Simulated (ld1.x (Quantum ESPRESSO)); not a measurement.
**Iodine: generating and testing a PAW potential**

Aim: build the potential from the settings below, then test how well it stands in for the atom: other configurations, scattering, ghost states and the plane-wave cutoff that it needs.

The numbers are computed with ld1.x (Quantum ESPRESSO) 7.5 (PBEsol, scalar-relativistic, spin-unpolarised reference atom).

### 1 Settings

The settings as typed:

| Quantity | Value |
| --- | --- |
| element | iodine (I, Z = 53) |
| type | PAW |
| frozen core | [Kr] |
| valence charge | 17 |
| reference configuration | 4d10 5s2 5p5 |
| partial waves | 5s (bound): rcut 1.45, rcutus 1.90 bohr; 5s channel at 1.25 Ry: rcut 1.45, rcutus 1.90 bohr; 5p (bound): rcut 1.60, rcutus 2.15 bohr; 5p channel at -0.05 Ry: rcut 1.60, rcutus 2.15 bohr; 4d (bound): rcut 0.80, rcutus 1.00 bohr; 4d channel at -3.3 Ry: rcut 0.80, rcutus 1.00 bohr; 4f channel at 0.35 Ry: rcut 1.65, rcutus 1.90 bohr |
| local potential | all-electron potential smoothed inside 1.30 bohr (lloc = -1) |
| core correction | Bessel-smoothed model core inside 1.00 bohr |
| augmentation charge | PSQ, inside the norm-conserving radii |

The outer shells as boxes (Hund's rule for the drawing; the calculation is spin-unpolarised):

```
[Kr] core
4d [↑↓][↑↓][↑↓][↑↓][↑↓]
5s [↑↓]
5p [↑↓][↑↓][↑ ]
```

### 2 Generation

Input file I.in:

```
 &input
   title='I', zed=53., rel=1, dft='PBESOL', iswitch=3,
   config='[Kr] 4d10 4f-2 5s2 5p5',
   nld=4, rlderiv=2.35, eminld=-6.0, emaxld=5.0, deld=0.02
 /
 &inputp
   pseudotype=3, lpaw=.true., tm=.true., lloc=-1, rcloc=1.30,
   nlcc=.true., new_core_ps=.true., rcore=1.00,
   which_augfun='PSQ', rmatch_augfun_nc=.true.,
   file_pseudopw='I.UPF', file_wfcaegen='ae.wfc', file_wfcncgen='nc.wfc', file_beta='beta', file_chi='chi', file_wfcusgen='us.wfc'
 /
7
5S  1  0   2.00   0.00  1.45  1.90  0.0
5S  1  0   0.00   1.25  1.45  1.90  0.0
5P  2  1   5.00   0.00  1.60  2.15  0.0
5P  2  1   0.00  -0.05  1.60  2.15  0.0
4D  3  2  10.00   0.00  0.80  1.00  0.0
4D  3  2   0.00  -3.30  0.80  1.00  0.0
4F  4  3  -2.00   0.35  1.65  1.90  0.0
 &test
   configts(1)='4d10 5s2 5p5'
 /
```

Run with:

```sh
$ ld1.x < I.in > I.out
```

What the program wrote to I.out (without the banner and most projector matrices):

```text
     Program LD1 v.7.5

     !!!!!!!!!!!!!!!!!!! WARNING !!!!!!!!!!!!!!!!!!!!!!!
     Message from routine ld1_readin:
     US requires at least two energies per channel 4F
     !!!!!!!!!!!!!!!!!!!!!!!!!!!!!!!!!!!!!!!!!!!!!!!!!!!
     --------------------------- All-electron run ----------------------------

     I
     scalar relativistic calculation

     atomic number is 53.00
     dft =PBESOL   lsd =0 sic =0 latt =0  beta=0.20 tr2=1.0E-14
     Exchange-correlation= PBESOL
                           (   1   4  10   8   0   0   0)
     mesh =1247 r(mesh) =  99.95380 a.u. xmin = -7.00 dx = 0.01250
     1 Ry =  13.60569312 eV, c = 137.03599908

     n l     nl                  e(Ry)          e(Ha)          e(eV)
     1 0     1S 1( 2.00)     -2423.1522     -1211.5761    -32968.6655
     2 0     2S 1( 2.00)      -374.4034      -187.2017     -5094.0174
     2 1     2P 1( 6.00)      -336.0910      -168.0455     -4572.7508
     3 0     3S 1( 2.00)       -75.5480       -37.7740     -1027.8832
     3 1     3P 1( 6.00)       -63.1349       -31.5674      -858.9936
     4 0     4S 1( 2.00)       -13.2540        -6.6270      -180.3301
     4 1     4P 1( 6.00)        -9.3621        -4.6811      -127.3785
     3 2     3D 1(10.00)       -44.5332       -22.2666      -605.9049
     4 2     4D 1(10.00)        -3.6904        -1.8452       -50.2098
     5 0     5S 1( 2.00)        -1.2824        -0.6412       -17.4481
     5 1     5P 1( 5.00)        -0.5217        -0.2608        -7.0974

     final scf error:  6.9E-15 reached in  24 iterations

     Etot =  -14226.855743 Ry,   -7113.427871 Ha, -193566.233338 eV

     Ekin =   14932.528507 Ry,    7466.264254 Ha,  203167.400422 eV
     Encl =  -34430.723132 Ry,  -17215.361566 Ha, -468453.852935 eV
     Eh   =    5627.370299 Ry,    2813.685150 Ha,   76564.273384 eV
     Exc  =    -356.031418 Ry,    -178.015709 Ha,   -4844.054210 eV

     normalization and overlap integrals

     s(1S/1S) =  1.000000  <r> =   0.0272  <r2> =    0.0010  r(max) =   0.0175
     s(2S/2S) =  1.000000  <r> =   0.1172  <r2> =    0.0162  r(max) =   0.0995
     s(2P/2P) =  1.000000  <r> =   0.1025  <r2> =    0.0128  r(max) =   0.0794
     s(3S/3S) =  1.000000  <r> =   0.3143  <r2> =    0.1129  r(max) =   0.2843
     s(3P/3P) =  1.000000  <r> =   0.3123  <r2> =    0.1131  r(max) =   0.2807
     s(4S/4S) =  1.000000  <r> =   0.7401  <r2> =    0.6189  r(max) =   0.6820
     s(4P/4P) =  1.000000  <r> =   0.7922  <r2> =    0.7153  r(max) =   0.7169
     s(3D/3D) =  1.000000  <r> =   0.2887  <r2> =    0.0986  r(max) =   0.2327
     s(4D/4D) =  1.000000  <r> =   0.9219  <r2> =    0.9959  r(max) =   0.7825
     s(5S/5S) =  1.000000  <r> =   1.9635  <r2> =    4.3733  r(max) =   1.6984
     s(5P/5P) =  1.000000  <r> =   2.4695  <r2> =    7.0537  r(max) =   2.0233

     ------------------------ End of All-electron run ------------------------

     --------------------- Generating PAW atomic setup --------------------

      Generating local potential from pseudized AE potential:
      Matching radius rcloc =   1.3000

      Local pseudo, rcloc= 1.290 Estimated cut-off energy=    15.03 Ry

      Computing core charge for nlcc:

       r > 1.00 : true rho core
      Core charge pseudized with two Bessel functions
      Integrated core pseudo-charge :  12.91
      Wfc-us  5S rcutus= 1.877  Estimated cut-off energy=    13.16 Ry
      Wfc-us  5S rcutus= 1.877  Estimated cut-off energy=    18.33 Ry
      Wfc-us  5P rcutus= 2.127  Estimated cut-off energy=    16.72 Ry
      Wfc-us  5P rcutus= 2.127  Estimated cut-off energy=    17.53 Ry
      Wfc-us  4D rcutus= 1.005  Estimated cut-off energy=   114.10 Ry
      Wfc-us  4D rcutus= 1.005  Estimated cut-off energy=   115.20 Ry
      Wfc-us  4F rcutus= 1.877  Estimated cut-off energy=    41.15 Ry

     Required augmentation: PSQ   radius:    2.150000

     Q pseudized with Bessel functions
     Expected ecutrho=     685.2986 due to l1=  2   l2=  3

     Estimated PAW energy = -545.257571 Ryd

     The PAW screened D coefficients
     4.31611     3.92952     0.00000     0.00000     0.00000     0.00000
     0.00000
     3.92952     3.61142     0.00000     0.00000     0.00000     0.00000
     0.00000
     0.00000     0.00000     1.36939     1.15054     0.00000     0.00000
     0.00000
     0.00000     0.00000     1.15054     0.96750     0.00000     0.00000
     0.00000
     0.00000     0.00000     0.00000     0.00000    -2.65927    -1.66936
     0.00000
     0.00000     0.00000     0.00000     0.00000    -1.66936    -1.04815
     0.00000
     0.00000     0.00000     0.00000     0.00000     0.00000     0.00000
    -0.08814

     The PAW descreened D coefficients (US)
     2.51051     2.05247     0.00000     0.00000     0.00000     0.00000
     0.00000
     2.05247     1.66663     0.00000     0.00000     0.00000     0.00000
     0.00000
     0.00000     0.00000     1.23769     1.00241     0.00000     0.00000
     0.00000
     0.00000     0.00000     1.00241     0.81108     0.00000     0.00000
     0.00000
     0.00000     0.00000     0.00000     0.00000    -2.47060    -1.53831
     0.00000
     0.00000     0.00000     0.00000     0.00000    -1.53831    -0.95791
     0.00000
     0.00000     0.00000     0.00000     0.00000     0.00000     0.00000
     0.85889

     ------------------- End of pseudopotential generation -------------------

     [... the all-electron block is printed once more ...]


     Computing logarithmic derivative in   2.33609
     Computing logarithmic derivative in   2.33609
     Computing the partial wave expansion
     R is outside the sphere for l=    0 j= 0.00
     R is outside the sphere for l=    0 j= 0.00
     R is outside the sphere for l=    1 j= 0.00
     R is outside the sphere for l=    1 j= 0.00
     R is outside the sphere for l=    2 j= 0.00
     R is outside the sphere for l=    2 j= 0.00
     R is outside the sphere for l=    3 j= 0.00

     ---------------------- Testing the pseudopotential ----------------------

     I
     scalar relativistic calculation

     atomic number is 53.00   valence charge is 17.00
     dft = SLA  PW   PSX  PSC   lsd =0 sic =0 latt =0  beta=0.20 tr2=1.0E-14
     mesh =1247 r(mesh) =  99.95380 xmin = -7.00 dx = 0.01250

     n l     nl             e AE (Ry)        e PS (Ry)    De AE-PS (Ry)
     3 2     4D   1(10.00)       -3.69035       -3.69424        0.00388
     1 0     5S   1( 2.00)       -1.28241       -1.28311        0.00070
     2 1     5P   1( 5.00)       -0.52165       -0.52206        0.00041

     eps = 9.4E-15  iter = 12

     Etot =  -14226.855743 Ry,   -7113.427871 Ha, -193566.233338 eV
     Etotps =  -545.276996 Ry,    -272.638498 Ha,   -7418.871479 eV

     Ekin =     379.781259 Ry,     189.890630 Ha,    5167.187264 eV
     Encl =    -755.417220 Ry,    -377.708610 Ha,  -10277.974873 eV
     Ehrt =     186.371710 Ry,      93.185855 Ha,    2535.716299 eV
     Ecxc =    -356.012746 Ry,    -178.006373 Ha,   -4843.800170 eV
     (Ecc =     -30.704913 Ry,     -15.352456 Ha,    -417.761618 eV)

     ---------------------- End of pseudopotential test ----------------------
```

Wall time 2.8 s (1 thread of Neoverse-V1, shared host). This counts the later configuration tests of the new file too.

Partial waves on a coarse radial grid (AE all-electron, PS pseudo):

```tsv
r (bohr)	5s AE	5s PS	5p AE	5p PS
0.108	-0.1195	0.0766	-0.0400	0.0067
0.215	0.2698	0.1522	0.2143	0.0263
0.322	0.1162	0.2272	0.0904	0.0579
0.430	-0.2182	0.3018	-0.1507	0.1004
0.538	-0.4058	0.3747	-0.3053	0.1516
0.645	-0.3966	0.4448	-0.3326	0.2087
0.752	-0.2533	0.5119	-0.2632	0.2698
0.860	-0.0454	0.5759	-0.1370	0.3330
0.968	0.1724	0.6349	0.0111	0.3955
1.075	0.3676	0.6877	0.1575	0.4548
1.182	0.5285	0.7337	0.2912	0.5097
1.290	0.6523	0.7721	0.4071	0.5594
1.398	0.7392	0.8017	0.5022	0.6025
1.505	0.7935	0.8213	0.5763	0.6383
1.612	0.8212	0.8308	0.6321	0.6670
1.720	0.8276	0.8295	0.6718	0.6889
1.828	0.8170	0.8170	0.6970	0.7038
1.935	0.7939	0.7939	0.7101	0.7119
2.042	0.7618	0.7618	0.7133	0.7135
2.150	0.7232	0.7232	0.7084	0.7084
2.258	0.6807	0.6807	0.6970	0.6970
2.365	0.6365	0.6365	0.6807	0.6807
2.472	0.5917	0.5917	0.6605	0.6605
2.580	0.5469	0.5469	0.6373	0.6373
2.688	0.5032	0.5032	0.6120	0.6120
2.795	0.4616	0.4616	0.5857	0.5857
```

### 3 Transferability test

Input file I.test.in:

```
 &input
   title='I', zed=53., rel=1, dft='PBESOL', iswitch=2,
   config='[Kr] 4d10 4f-2 5s2 5p5'
 /
 &test
   file_pseudo='I.UPF', nconf=8,
   configts(1)='4d10 5s2 5p5',
   configts(2)='4d10 5s2 5p4',
   configts(3)='4d10 5s2 5p3',
   configts(4)='4d10 5s2 5p2',
   configts(5)='4d10 5s2 5p5.3',
   configts(6)='4d10 5s1 5p6',
   configts(7)='4d10 5s2 5p4.5',
   configts(8)='4d9 5s2 5p5'
 /
```

Run with:

```sh
$ ld1.x < I.test.in > I.test.out
```

I.test.out, the pseudopotential blocks, each with the warnings that came before it:

```text
     ---------------------- Testing the pseudopotential ----------------------

     I
     scalar relativistic calculation

     atomic number is 53.00   valence charge is 17.00
     dft =SLA  PW   PSX  PSC   lsd =0 sic =0 latt =0  beta=0.20 tr2=1.0E-14
     mesh =1247 r(mesh) =  99.95380 xmin = -7.00 dx = 0.01250

     n l     nl             e AE (Ry)        e PS (Ry)    De AE-PS (Ry)
     3 2     4D   1(10.00)       -3.69035       -3.69424        0.00388
     1 0     5S   1( 2.00)       -1.28241       -1.28311        0.00070
     2 1     5P   1( 5.00)       -0.52165       -0.52206        0.00041

     eps = 9.1E-15  iter = 12

     Etot =  -14226.855743 Ry,   -7113.427871 Ha, -193566.233339 eV
     Etotps =  -545.276996 Ry,    -272.638498 Ha,   -7418.871478 eV

     Ekin =     379.781259 Ry,     189.890630 Ha,    5167.187268 eV
     Encl =    -755.417220 Ry,    -377.708610 Ha,  -10277.974874 eV
     Ehrt =     186.371710 Ry,      93.185855 Ha,    2535.716298 eV
     Ecxc =    -356.012746 Ry,    -178.006373 Ha,   -4843.800170 eV
     (Ecc =     -30.704913 Ry,     -15.352456 Ha,    -417.761618 eV)

     ---------------------- End of pseudopotential test ----------------------

     ---------------------- Testing the pseudopotential ----------------------

     I
     [...]
     n l     nl             e AE (Ry)        e PS (Ry)    De AE-PS (Ry)
     3 2     4D   1(10.00)       -4.39184       -4.39575        0.00391
     1 0     5S   1( 2.00)       -1.93353       -1.93450        0.00097
     2 1     5P   1( 4.00)       -1.13018       -1.13086        0.00068

     eps = 3.7E-15  iter = 12

     Etot =  -14226.036179 Ry,   -7113.018090 Ha, -193555.082609 eV
     Etotps =  -544.456676 Ry,    -272.228338 Ha,   -7407.710449 eV
     dEtot_ae =       0.819563 Ry
     dEtot_ps =       0.820320 Ry,   Delta E=      -0.000757 Ry

     [...]
     ---------------------- End of pseudopotential test ----------------------

     ---------------------- Testing the pseudopotential ----------------------

     I
     [...]
     n l     nl             e AE (Ry)        e PS (Ry)    De AE-PS (Ry)
     3 2     4D   1(10.00)       -5.18416       -5.18735        0.00319
     1 0     5S   1( 2.00)       -2.65186       -2.65297        0.00111
     2 1     5P   1( 3.00)       -1.80279       -1.80367        0.00087

     eps = 7.1E-15  iter = 10

     Etot =  -14224.574753 Ry,   -7112.287377 Ha, -193535.198896 eV
     Etotps =  -542.994078 Ry,    -271.497039 Ha,   -7387.810799 eV
     dEtot_ae =       2.280989 Ry
     dEtot_ps =       2.282918 Ry,   Delta E=      -0.001928 Ry

     [...]
     ---------------------- End of pseudopotential test ----------------------

     ---------------------- Testing the pseudopotential ----------------------

     I
     [...]
     n l     nl             e AE (Ry)        e PS (Ry)    De AE-PS (Ry)
     3 2     4D   1(10.00)       -6.05132       -6.05211        0.00079
     1 0     5S   1( 2.00)       -3.42221       -3.42308        0.00087
     2 1     5P   1( 2.00)       -2.52540       -2.52629        0.00088

     eps = 8.1E-15  iter = 11

     Etot =  -14222.414945 Ry,   -7111.207473 Ha, -193505.813214 eV
     Etotps =  -540.832801 Ry,    -270.416400 Ha,   -7358.405117 eV
     dEtot_ae =       4.440797 Ry
     dEtot_ps =       4.444196 Ry,   Delta E=      -0.003398 Ry

     [...]
     ---------------------- End of pseudopotential test ----------------------

     ---------------------- Testing the pseudopotential ----------------------

     I
     [...]
     n l     nl             e AE (Ry)        e PS (Ry)    De AE-PS (Ry)
     3 2     4D   1(10.00)       -3.50157       -3.50537        0.00379
     1 0     5S   1( 2.00)       -1.10389       -1.10450        0.00061
     2 1     5P   1( 5.30)       -0.35491       -0.35523        0.00032

     eps = 3.2E-15  iter = 14

     Etot =  -14226.986977 Ry,   -7113.493489 Ha, -193568.018880 eV
     Etotps =  -545.408379 Ry,    -272.704189 Ha,   -7420.659030 eV
     dEtot_ae =      -0.131235 Ry
     dEtot_ps =      -0.131383 Ry,   Delta E=       0.000148 Ry

     [...]
     ---------------------- End of pseudopotential test ----------------------

     ---------------------- Testing the pseudopotential ----------------------

     I
     [...]
     n l     nl             e AE (Ry)        e PS (Ry)    De AE-PS (Ry)
     3 2     4D   1(10.00)       -3.78644       -3.78906        0.00262
     1 0     5S   1( 1.00)       -1.33546       -1.33609        0.00062
     2 1     5P   1( 6.00)       -0.56078       -0.56118        0.00040

     eps = 9.0E-15  iter = 12

     Etot =  -14226.087998 Ry,   -7113.043999 Ha, -193555.787637 eV
     Etotps =  -544.508946 Ry,    -272.254473 Ha,   -7408.421617 eV
     dEtot_ae =       0.767745 Ry
     dEtot_ps =       0.768051 Ry,   Delta E=      -0.000306 Ry

     [...]
     ---------------------- End of pseudopotential test ----------------------

     ---------------------- Testing the pseudopotential ----------------------

     I
     [...]
     n l     nl             e AE (Ry)        e PS (Ry)    De AE-PS (Ry)
     3 2     4D   1(10.00)       -4.02834       -4.03230        0.00396
     1 0     5S   1( 2.00)       -1.59827       -1.59911        0.00084
     2 1     5P   1( 4.50)       -0.81673       -0.81727        0.00055

     eps = 4.6E-15  iter = 12

     Etot =  -14226.522065 Ry,   -7113.261033 Ha, -193561.693427 eV
     Etotps =  -544.942999 Ry,    -272.471500 Ha,   -7414.327214 eV
     dEtot_ae =       0.333677 Ry
     dEtot_ps =       0.333997 Ry,   Delta E=      -0.000320 Ry

     [...]
     ---------------------- End of pseudopotential test ----------------------

     BEWARE! Errors in PS-KS equations
     Warning: n=1, l=0 expected 0 nodes, found 1
     Warning: n=2, l=1 expected 0 nodes, found 1
     Warning: n=3, l=2 expected 0 nodes, found 1
     ---------------------- Testing the pseudopotential ----------------------

     I
     [...]
     n l     nl             e AE (Ry)        e PS (Ry)    De AE-PS (Ry)
     3 2     4D   1( 9.00)       -4.89000       -0.27765       -4.61235  !
     1 0     5S   1( 2.00)       -2.09185       -0.52077       -1.57108  !
     2 1     5P   1( 5.00)       -1.23507       -0.15308       -1.08198  !

     eps = 6.1E-15  iter = 45

     Etot =  -14222.579334 Ry,   -7111.289667 Ha, -193508.049836 eV
     Etotps =  -325.024677 Ry,    -162.512338 Ha,   -4422.186010 eV
     dEtot_ae =       4.276409 Ry
     dEtot_ps =     220.252319 Ry,   Delta E=    -215.975911 Ry

     [...]
     ---------------------- End of pseudopotential test ----------------------
```

1 test gave no usable energy difference (4d9 5s2 5p5).

Energies count from the reference configuration 4d10 5s2 5p5; the error is all-electron less pseudo.

| valence configuration | charge | ΔE all-electron (eV) | error AE − PS (meV) |
| --- | --- | --- | --- |
| 4d10 5s2 5p4 | +1 | 11.151 | -10 |
| 4d10 5s2 5p3 | +2 | 31.034 | -26 |
| 4d10 5s2 5p2 | +3 | 60.420 | -46 |
| 4d10 5s2 5p5.3 | -0.3 | -1.786 | +2.0 |
| 4d10 5s1 5p6 | 0 | 10.446 | -4.2 |
| 4d10 5s2 5p4.5 | +0.5 | 4.540 | -4.4 |

### 4 Logarithmic derivatives

Taken from the files of the generation run. The phase is arctan(r·u′/u) with u = r·R, unwrapped, with energies in Ry. A pole is an energy at which the radial function vanishes at the test radius. The pseudo phase is shifted by a multiple of π to meet the all-electron one at the reference energy. Levels narrower than the energy grid can be missing from the poles. The last column is the largest difference on the grid between −1 and +1 Ry.

```tsv
channel	radius (bohr)	reference (Ry)	poles AE	poles PS	window around the reference with phases within 0.05 rad (Ry)	largest difference near zero (rad)
s	2.34	-1.28	0.22	0.22	below 4.7	0.001
p	2.34	-0.52	1.78	1.78	the whole range	0.003
d	2.34	-3.69	-3.64, 4.46	-3.64, 4.08	-3.7 to 0.5	0.082
f	2.34	0.35	2.28	2.69	below 1.1	0.003
```

Phases (rad) along the scan:

```tsv
E (Ry)	d AE	d PS	f AE	f PS
-6.00	1.388	1.388	1.409	1.409
-5.48	1.377	1.377	1.402	1.403
-4.96	1.363	1.363	1.395	1.396
-4.44	1.339	1.339	1.387	1.388
-3.92	1.242	1.239	1.378	1.378
-3.40	-1.735	-1.736	1.367	1.367
-2.88	-1.792	-1.793	1.353	1.354
-2.36	-1.825	-1.826	1.337	1.338
-1.84	-1.860	-1.861	1.317	1.318
-1.32	-1.905	-1.907	1.290	1.291
-0.80	-1.969	-1.973	1.253	1.254
-0.28	-2.072	-2.082	1.195	1.196
0.24	-2.267	-2.292	1.091	1.091
0.76	-2.708	-2.789	0.834	0.837
1.28	-3.547	-3.675	-0.215	-0.101
1.80	-4.146	-4.219	-1.298	-1.173
2.32	-4.404	-4.449	-1.586	-1.472
2.84	-4.534	-4.568	-1.742	-1.600
3.36	-4.612	-4.642	-1.904	-1.683
3.88	-4.667	-4.695	-2.199	-1.754
4.40	-4.708	-4.738	-3.021	-1.830
4.92	-4.744	-4.778	-4.009	-1.931
```

### 5 Plane-wave convergence, by spherical Bessel functions

This step uses the generator's waves and projectors in a separate script. Basis: spherical Bessel functions vanishing at 20 bohr, q² up to the cutoff; potential fixed at the reference.

All-electron valence levels (Ry): 5s -1.2824, 5p -0.5216, 4d -3.6904. The lowest levels of each channel (Ry) by cutoff; the last column sums, over occupied levels, occupation times the distance from the level at 400 Ry. A positive value at high cutoff is not a bound level.

```tsv
cutoff (Ry)	s #1	s #2	p #1	d #1	f #1	Σ f·Δε (mRy)
8	-1.2785	-0.0313	-0.5198	-0.1304	0.1157	35616.4
21	-5.8489	-1.2820	-0.5213	-1.2492	0.1157	24413.6
50	-12.1245	-1.2822	-0.5213	-3.2038	0.1157	4866.5
90	-12.3472	-1.2822	-0.5213	-3.6790	0.1157	115.0
160	-12.3506	-1.2822	-0.5213	-3.6899	0.1157	6.2
180	-12.3506	-1.2822	-0.5213	-3.6902	0.1157	2.4
260	-12.3506	-1.2822	-0.5213	-3.6904	0.1157	0.8
350	-12.3506	-1.2822	-0.5213	-3.6905	0.1157	0.2
400	-12.3506	-1.2822	-0.5213	-3.6905	0.1157	0.0
```

The sum stays within 10 mRy from 160 Ry and within 1 mRy from 260 Ry. The sum leaves out empty levels, which can need more. Ghost test: ghost state, bound below the all-electron valence or empty levels of the same l: s at -168.0 eV.

### 6 Summary of results

| quantity | value |
| --- | --- |
| cutoffs for 10 and 1 mRy, occupied levels | 160 Ry and 260 Ry |
| bound ghosts | s at -168.04 eV |
| largest miss of a reference level | 53 meV (4d) |
| largest test error (AE − PS) | -46 meV, for 4d10 5s2 5p2 (1 test unsolved) |
| largest phase difference near zero energy, channels read | 0.082 rad |
| lowest eigenvalue of the overlap (Bessel basis) | 0.295 (s) |
| density cutoff estimated by the generator | 685 Ry |

In words: A bound ghost (s) makes it unfit for use: electrons can fall into a state that the atom doesn't have. Already in the reference configuration the 4d level is off by 53 meV. By total energies transferability is fair where solved: the largest error is 46 meV on 60.4 eV, for 4d10 5s2 5p2. That test lies far up in energy; among those under 40 eV, nearer to bonding, the largest error is 26 meV. Of the tests 1 gave no usable energy difference, which is a warning in itself. By its cutoff, 160 Ry for the looser tolerance, it is very hard. The slowest occupied level is 4d: taken alone it needs 160 Ry to come within 1 mRy, against 18 Ry for 5s. Near zero energy the largest phase difference among the channels read is 0.08 rad, in the d channel. All of this concerns the isolated atom, not yet a solid.
